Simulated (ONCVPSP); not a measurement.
# An ONCV potential for nickel, from input to tests

Aim: build the potential from the settings below, then test how well it stands in for the atom: other configurations, scattering, ghost states and the plane-wave cutoff that it needs.

The numbers are computed with ONCVPSP 4.0.1.1 (patched build) (PBE, scalar-relativistic, spin-unpolarised reference atom).

### Step 1. The atom and the settings

Typed settings, in words:

```
element                 : nickel (Ni, Z = 28)
type                    : optimised norm-conserving Vanderbilt (ONCV)
frozen core             : [Ne]
valence charge          : 18
reference configuration : 3s2 3p6 3d8 4s2
partial waves           : 3s+4s: rc 1.20 bohr, ncon 5, nbas 8, qcut 10.5 1/bohr, 3 projectors, debl 1 Ha; 3p: rc 1.15 bohr, ncon 3, nbas 6, qcut 11.6 1/bohr, 2 projectors, debl 0.4 Ha; 3d: rc 0.85 bohr, ncon 4, nbas 9, qcut 16.7 1/bohr, 2 projectors, debl 3 Ha
local potential         : polynomial inside 0.80 bohr (lpopt 5, dvloc0 2 Ha)
core correction         : Teter function, fcfact 5.75, rcfact 1.6
```

The outer shells as boxes (Hund's rule for the drawing; the calculation is spin-unpolarised):

```
[Ne] core
3s [↑↓]
3p [↑↓][↑↓][↑↓]
3d [↑↓][↑↓][↑↓][↑ ][↑ ]
4s [↑↓]
```

### Step 2. The generation run

The input, Ni.dat:

```
# ATOM AND REFERENCE CONFIGURATION
# atsym  z   nc   nv     iexc    psfile
  Ni 28.00    3    4        4      upf
#
#   n    l    f
    1    0    2.00
    2    0    2.00
    2    1    6.00
    3    0    2.00
    3    1    6.00
    3    2    8.00
    4    0    2.00
#
# PSEUDOPOTENTIAL AND OPTIMIZATION
# lmax
    2
#
#   l,   rc,      ep,       ncon, nbas, qcut
    0    1.20    0.00    5    8   10.50
    1    1.15    0.00    3    6   11.60
    2    0.85    0.00    4    9   16.70
#
# LOCAL POTENTIAL
# lloc, lpopt,  rc(5),   dvloc0
    4    5    0.80    2.00
#
# VANDERBILT-KLEINMAN-BYLANDER PROJECTORs
# l, nproj, debl
    0    3    1.00
    1    2    0.40
    2    2    3.00
#
# MODEL CORE CHARGE
# icmod, fcfact, rcfact
    3    5.75    1.60
#
# LOG DERIVATIVE ANALYSIS
# epsh1, epsh2, depsh
   -6.00    5.00    0.04
#
# OUTPUT GRID
# rlmax, drl
    6.00    0.01
#
# TEST CONFIGURATIONS
# ncnf
    4
# nvcnf
#   n    l    f
    4
    3    0    2.00
    3    1    6.00
    3    2    8.00
    4    0    1.00
#
    4
    3    0    2.00
    3    1    6.00
    3    2    8.00
    4    0    0.00
#
    4
    3    0    2.00
    3    1    6.00
    3    2    7.00
    4    0    0.00
#
    4
    3    0    2.00
    3    1    6.00
    3    2    9.00
    4    0    0.00
#
```

Launch:

```bash
$ oncvpsp.x < Ni.dat > Ni.out
```

Output in Ni.out (without the consistency checks and plot data):

```text
ONCVPSP  (Optimized Norm-Conservinng Vanderbilt PSeudopotential)
scalar-relativistic version 4.0.1.1, modified

#   n    l    f        energy (Ha)
    1    0    2.00    -3.0179302E+02
    2    0    2.00    -3.6081658E+01
    2    1    6.00    -3.1041524E+01
    3    0    2.00    -4.0813551E+00
    3    1    6.00    -2.6234603E+00
    3    2    8.00    -3.2611809E-01
    4    0    2.00    -2.0737762E-01

Reference configufation results
  iterations    31
  all-electron total energy (Ha)   -1.52053716D+03

Begin loop to  construct optimized pseudo wave functions
and semi-local pseudopoentials for all angular momenta

   Wellstate for l =  0  n =  5
     eigenvalue =   0.7926
     asymptotic potential =   1.2926
     half-point radius =  4.0951

Calculating optimized projector #   1

 for l=   0

    Fraction of norm inside rc  0.936709
    Optimizing pswf for qcut=  10.49 a_B^-1,  ecut=  54.99 Ha
    Residual kinetic energy error=  5.05D-05 Ha

    Energy error per electron        Cutoff
         Ha          eV             Ha
         0.01000     0.27211       34.79
         0.00100     0.02721       44.53
         0.00010     0.00272       52.35
         0.00001     0.00027      108.03

Calculating optimized projector #   2

 for l=   0

    Fraction of norm inside rc  0.035051
    Optimizing pswf for qcut=  10.49 a_B^-1,  ecut=  54.99 Ha
    Residual kinetic energy error=  1.29D-05 Ha

    Energy error per electron        Cutoff
         Ha          eV             Ha
         0.01000     0.27211       21.38
         0.00100     0.02721       37.19
         0.00010     0.00272       47.30
         0.00001     0.00027       57.22

Calculating optimized projector #   3

 for l=   0

    Fraction of norm inside rc  0.038167
    Optimizing pswf for qcut=  10.49 a_B^-1,  ecut=  54.99 Ha
    Residual kinetic energy error=  1.85D-05 Ha

    Energy error per electron        Cutoff
         Ha          eV             Ha
         0.01000     0.27211       23.41
         0.00100     0.02721       38.75
         0.00010     0.00272       48.86
         0.00001     0.00027       58.47

WARNING wellstate: negative energy specified for n= 4 l=  1
WARNING scattering state with energy  0.25000000
WARNING will be used for the first projector

   Wellstate for l =  1  n =  4
     eigenvalue =   0.2500
     asymptotic potential =   0.7500
     half-point radius =  3.1439

Calculating optimized projector #   1

 for l=   1

    Fraction of norm inside rc  0.880902
    Optimizing pswf for qcut=  11.59 a_B^-1,  ecut=  67.13 Ha
    Residual kinetic energy error=  9.24D-08 Ha

    Energy error per electron        Cutoff
         Ha          eV             Ha
         0.01000     0.27211       32.88
         0.00100     0.02721       41.69
         0.00010     0.00272       49.73
         0.00001     0.00027       56.17

Calculating optimized projector #   2

 for l=   1

    Fraction of norm inside rc  0.045093
    Optimizing pswf for qcut=  11.59 a_B^-1,  ecut=  67.13 Ha
    Residual kinetic energy error=  1.63D-08 Ha

    Energy error per electron        Cutoff
         Ha          eV             Ha
         0.01000     0.27211       24.63
         0.00100     0.02721       34.62
         0.00010     0.00272       43.30
         0.00001     0.00027       50.91

   Wellstate for l =  2  n =  5
     eigenvalue =   2.6739
     asymptotic potential =   3.1739
     half-point radius =  2.9799

Calculating optimized projector #   1

 for l=   2

    Fraction of norm inside rc  0.490791
    Optimizing pswf for qcut=  16.70 a_B^-1,  ecut= 139.49 Ha
    Residual kinetic energy error=  2.05D-05 Ha

    Energy error per electron        Cutoff
         Ha          eV             Ha
         0.01000     0.27211       95.27
         0.00100     0.02721      114.66
         0.00010     0.00272      128.73
         0.00001     0.00027      208.74

Calculating optimized projector #   2

 for l=   2

    Fraction of norm inside rc  0.056527
    Optimizing pswf for qcut=  16.70 a_B^-1,  ecut= 139.49 Ha
    Residual kinetic energy error=  1.22D-05 Ha

    Energy error per electron        Cutoff
         Ha          eV             Ha
         0.01000     0.27211       85.10
         0.00100     0.02721      108.39
         0.00010     0.00272      125.92
         0.00001     0.00027      141.74

Construct Vanderbilt / Kleinmman-Bylander projectors

B matrix Hermiticity error, ll=   0
   1   2    4.1636E-04
   1   3   -5.3059E-04
   2   3    2.9874E-05

  Orthonormal projector coefficients  2.1415E+02  1.4838E+01  2.2075E+00

B matrix Hermiticity error, ll=   1
   1   2    3.4472E-04

  Orthonormal projector coefficients  5.3798E+00  5.6788E-01

B matrix Hermiticity error, ll=   2
   1   2   -3.4917E-04

  Orthonormal projector coefficients -1.9092E+01 -4.7052E+00

Model core correction analysis
  based on d2Exc/dn_idn_j

d2excae - all-electron derivatives

   -4.366262D-02   -4.047965D-02   -2.932659D-02   -1.880464D-03
   -4.047985D-02   -3.883720D-02   -2.894607D-02   -2.235711D-03
   -2.932700D-02   -2.894630D-02   -2.657990D-02   -6.554948D-03
   -1.880311D-03   -2.235406D-03   -6.553522D-03   -3.205955D-02

d2excps - pseudofunction derivatives with no core correction

   -4.504827D-02   -4.141195D-02   -3.247226D-02   -2.041950D-03
   -4.141215D-02   -3.965910D-02   -3.197033D-02   -2.304151D-03
   -3.247278D-02   -3.197051D-02   -2.854214D-02   -6.714562D-03
   -2.041590D-03   -2.303845D-03   -6.713139D-03   -3.207180D-02

rms 2nd derivative error    1.702571E-03

rmatch, rhocmatch    0.3625   72.7683

Teter function model core charge with specified parameters

d2excps - pseudofunction derivatives with core correction

   -3.797980D-02   -3.678873D-02   -2.874558D-02   -1.572675D-03
   -3.678877D-02   -3.607358D-02   -2.881814D-02   -1.996733D-03
   -2.874580D-02   -2.881831D-02   -2.568271D-02   -6.473640D-03
   -1.572500D-03   -1.996418D-03   -6.472212D-03   -3.204157D-02

rms 2nd derivative error    2.076796E-03

Pseudoatom total energy -170.635124

Diagnostic tests using Vanderbilt-Kleinman-Bylander pseudopotentials
  1 or more projectors used as specified by nproj input data

   l    rcore       rmatch      e in        delta e   norm test  slope test

   0   1.2063078   1.2429339  -4.0813551   0.0000084   1.0002165   1.0002050
   0   1.2063078   1.2429339  -0.2073776   0.0000072   1.0000586   1.0000454
   0   1.2063078   1.2429339   0.7926224   0.0000756   1.0003599   1.0003599

   1   1.1568373   1.1919613  -2.6234603   0.0000011   1.0001783   1.0001965
   1   1.1568373   1.1919613   0.2500000   0.0000779   1.0003841   1.0003841

   2   0.8526587   0.8785473  -0.3261181   0.0000147   1.0001422   1.0001279
   2   0.8526587   0.8785473   2.6738819  -0.0000279   1.0004490   1.0004490

 Testing for bound ghosts
   n   l    E NL Schr. Eq   E Basis Diag.   E Cutoff

   1   0       -4.081347       -4.081344    240.75
   2   0       -0.207370       -0.017357    240.75

   2   1       -2.623459       -2.623395    116.18

   3   2       -0.326103       -0.278512    608.69

 Testing for highly-localized positive-energy ghosts
       l    <radius>/rc     E Basis Diag.   E Cutoff

       0        0.184663       58.490098    240.75  WARNING - GHOST(+)

       0        0.329196      280.383717    240.75  WARNING - GHOST(+)

Test configuration 0

   n   l     f        eae           eps        diff
   1   0  2.0000 -301.79302479
   2   0  2.0000  -36.08165790
   2   1  6.0000  -31.04152425
   3   0  2.0000   -4.08135507   -4.08134670    8.37D-06
   3   1  6.0000   -2.62346029   -2.62345922    1.07D-06
   3   2  8.0000   -0.32611809   -0.32610341    1.47D-05
   4   0  2.0000   -0.20737762   -0.20737045    7.17D-06

    Total energies and differences
      AE_ref= -1.52053716D+03  AE_tst= -1.52053716D+03  dif=  0.00D+00
      PS_ref= -1.70635124D+02  PS_tst= -1.70635124D+02  dif=  4.83D-13
      PSP excitation error= -4.83D-13

Test configuration 1

   n   l     f        eae           eps        diff
   1   0  2.0000 -302.12970706
   2   0  2.0000  -36.41105929
   2   1  6.0000  -31.37153017
   3   0  2.0000   -4.41610021   -4.41592018    1.80D-04
   3   1  6.0000   -2.95872329   -2.95856315    1.60D-04
   3   2  8.0000   -0.65871516   -0.65876040   -4.52D-05
   4   0  1.0000   -0.48450941   -0.48447301    3.64D-05

    Total energies and differences
      AE_ref= -1.52053716D+03  AE_tst= -1.52019455D+03  dif=  3.43D-01
      PS_ref= -1.70635124D+02  PS_tst= -1.70292496D+02  dif=  3.43D-01
      PSP excitation error= -1.63D-05

Test configuration 2

   n   l     f        eae           eps        diff
   1   0  2.0000 -302.52322818
   2   0  2.0000  -36.79354193
   2   1  6.0000  -31.75492161
   3   0  2.0000   -4.80484065   -4.80446086    3.80D-04
   3   1  6.0000   -3.34774717   -3.34737488    3.72D-04
   3   2  8.0000   -1.04241554   -1.04256203   -1.46D-04

    Total energies and differences
      AE_ref= -1.52053716D+03  AE_tst= -1.51955692D+03  dif=  9.80D-01
      PS_ref= -1.70635124D+02  PS_tst= -1.69654866D+02  dif=  9.80D-01
      PSP excitation error= -1.59D-05

Test configuration 3

   n   l     f        eae           eps        diff
   1   0  2.0000 -303.27509033
   2   0  2.0000  -37.56643301
   2   1  6.0000  -32.52586860
   3   0  2.0000   -5.53382286   -5.53471683   -8.94D-04
   3   1  6.0000   -4.06840434   -4.06878655   -3.82D-04
   3   2  7.0000   -1.72953876   -1.72948470    5.41D-05

    Total energies and differences
      AE_ref= -1.52053716D+03  AE_tst= -1.51818005D+03  dif=  2.36D+00
      PS_ref= -1.70635124D+02  PS_tst= -1.68277825D+02  dif=  2.36D+00
      PSP excitation error= -1.84D-04

Test configuration 4

   n   l     f        eae           eps        diff
   1   0  2.0000 -301.91711306
   2   0  2.0000  -36.17463299
   2   1  6.0000  -31.13742588
   3   0  2.0000   -4.20150308   -4.20054864    9.54D-04
   3   1  6.0000   -2.74970518   -2.74880672    8.98D-04
   3   2  9.0000   -0.47638635   -0.47640259   -1.62D-05

    Total energies and differences
      AE_ref= -1.52053716D+03  AE_tst= -1.52030496D+03  dif=  2.32D-01
      PS_ref= -1.70635124D+02  PS_tst= -1.70403028D+02  dif=  2.32D-01
      PSP excitation error=  1.09D-04
```

Wall time 6.4 s (1 thread of Neoverse-N1, shared host).

The projector energies used in the p channel were -2.623, 0.250 Ha; the program set a typed value aside.

All-electron and pseudo partial waves u(r) = r·R(r), from the program's wave files:

```
r (bohr)   3d AE   3d PS
   0.060  0.0283  0.0076
   0.120  0.1393  0.0567
   0.180  0.3023  0.1696
   0.240  0.4755  0.3407
   0.300  0.6322  0.5414
   0.360  0.7603  0.7322
   0.420  0.8567  0.8805
   0.480  0.9229  0.9720
   0.540  0.9624  1.0113
   0.600  0.9799  1.0138
   0.660  0.9801  0.9964
   0.720  0.9674  0.9720
   0.780  0.9453  0.9457
   0.840  0.9169  0.9167
   0.900  0.8842  0.8841
   0.960  0.8490  0.8488
   1.020  0.8124  0.8123
   1.080  0.7755  0.7754
   1.140  0.7387  0.7386
   1.200  0.7027  0.7026
   1.260  0.6677  0.6676
   1.320  0.6339  0.6338
   1.380  0.6014  0.6013
   1.440  0.5703  0.5702
   1.500  0.5407  0.5406
   1.560  0.5125  0.5125
```

Densities times 4π (e/bohr³); a dash where the program caps the true core:

```
r (bohr)  pseudo valence  true core  model core
   0.060            10.4          –       404.5
   0.180           28.06          –       307.7
   0.300            59.8      200.2       175.4
   0.420            74.8      27.81       72.23
   0.540            64.2      3.539          20
   0.660           45.24     0.4331       3.141
   0.780           29.09    0.05261      0.1607
   0.900           17.72   0.006389    0.003061
   1.020           10.52  0.0007813    0.006025
   1.140           6.301  9.744e-05   8.195e-05
   1.260           3.873  1.229e-05   0.0003936
   1.380            2.47  1.579e-06   8.766e-05
   1.500           1.646      2e-07   1.968e-05
```

### Step 3. The configuration tests of the same run

Excitation and ionisation energies from 3s2 3p6 3d8 4s2, with the error of the potential.

| valence configuration | charge | ΔE all-electron (eV) | error AE − PS (meV) |
| --- | --- | --- | --- |
| 3s2 3p6 3d8 4s1 | +1 | 9.323 | -0.4 |
| 3s2 3p6 3d8 4s0 | +2 | 26.674 | -0.4 |
| 3s2 3p6 3d7 4s0 | +3 | 64.140 | -5.0 |
| 3s2 3p6 3d9 4s0 | +1 | 6.319 | +3.0 |

### Step 4. Does it scatter like the atom?

Taken from the files of the generation run. The phase is arctan(r·R′/R) of the radial function R, unwrapped, with energies in Ha. A pole is an energy at which the radial function vanishes at the test radius. The pseudo phase is shifted by a multiple of π to meet the all-electron one at the reference energy. Levels narrower than the energy grid can be missing from the poles. The last column is the largest difference on the grid between −0.5 and +0.5 Ha.

| channel | radius (bohr) | reference (Ha) | poles AE | poles PS | window around the reference with phases within 0.05 rad (Ha) | largest difference near zero (rad) |
| --- | --- | --- | --- | --- | --- | --- |
| s | 1.22 | -0.21 | -3.28 | -3.28 | the whole range | 0.000 |
| p | 1.17 | -2.62 | -1.43 | -1.43 | the whole range | 0.000 |
| d | 0.86 | -0.33 | 3.67 | 3.67 | the whole range | 0.000 |

Phases (rad) along the scan:

```
E (Ha)    s AE    s PS    p AE    p PS
 -5.96   0.888   0.888   1.076   1.076
 -5.40   0.509   0.510   0.982   0.982
 -4.84  -0.440  -0.440   0.819   0.819
 -4.28  -1.183  -1.183   0.493   0.493
 -3.72  -1.460  -1.460  -0.177  -0.177
 -3.16  -1.594  -1.594  -0.896  -0.896
 -2.60  -1.679  -1.679  -1.266  -1.266
 -2.04  -1.746  -1.746  -1.452  -1.452
 -1.48  -1.806  -1.806  -1.563  -1.563
 -0.92  -1.867  -1.867  -1.643  -1.643
 -0.36  -1.938  -1.938  -1.709  -1.709
  0.20  -2.025  -2.025  -1.770  -1.770
  0.76  -2.142  -2.142  -1.832  -1.832
  1.32  -2.313  -2.313  -1.902  -1.902
  1.88  -2.576  -2.576  -1.988  -1.988
  2.44  -2.968  -2.968  -2.103  -2.103
  3.00  -3.431  -3.430  -2.269  -2.270
  3.56  -3.813  -3.813  -2.525  -2.525
  4.12  -4.066  -4.066  -2.909  -2.911
  4.68  -4.228  -4.228  -3.378  -3.381
```

### Step 5. Convergence and ghost test

From the same output: the cutoffs (Ha) at which the residual kinetic energy of the hardest occupied pseudo-wave falls to 1 and 0.1 mHa per electron are 115 Ha and 129 Ha.

The program's own ghost test: no bound ghost flagged; GHOST(+) flagged for s at 1591.6 eV, s at 7629.6 eV.

Cutoff (Ha) at which the first wave of each channel reaches a given error (Ha per electron):

```
  error      s     p      d
1.0e-02   34.8  32.9   95.3
3.2e-03   40.1  37.5  105.4
1.0e-03   44.5  41.7  114.7
3.2e-04   48.3  46.0  121.8
1.0e-04   52.3  49.7  128.7
3.2e-05   68.5  53.0  135.8
1.0e-05  108.0  56.2  208.7
```

### Step 6. What came out

| quantity | value |
| --- | --- |
| cutoffs for 1 and 0.1 mHa per electron, occupied waves | 115 Ha and 129 Ha |
| bound ghosts | none found |
| GHOST(+) flags | s at 1592 eV (1 near or above the test basis's cutoff) |
| largest test error (AE − PS) | -5.0 meV, for 3s2 3p6 3d7 4s0 |
| largest phase difference near zero energy, channels read | 0.000 rad |
| rms error of d²Exc/dn², without and with the model core | 1.70 and 2.08 mHa |
| projector energies reset by the program | p: -2.623, 0.250 Ha |

By total energies transferability is good: the largest error is 5.0 meV on 64.1 eV, for 3s2 3p6 3d7 4s0. It counts as very hard, with 115 Ha needed at the looser tolerance. At the looser tolerance the 3d wave is the slowest; 3s needs 45 Ha. It is free of bound ghosts as far as tested. Near zero energy the phases of the channels with partial waves agree within 0.001 rad. The program also flags highly localised states, GHOST(+) (s). All of this concerns the isolated atom, not yet a solid.
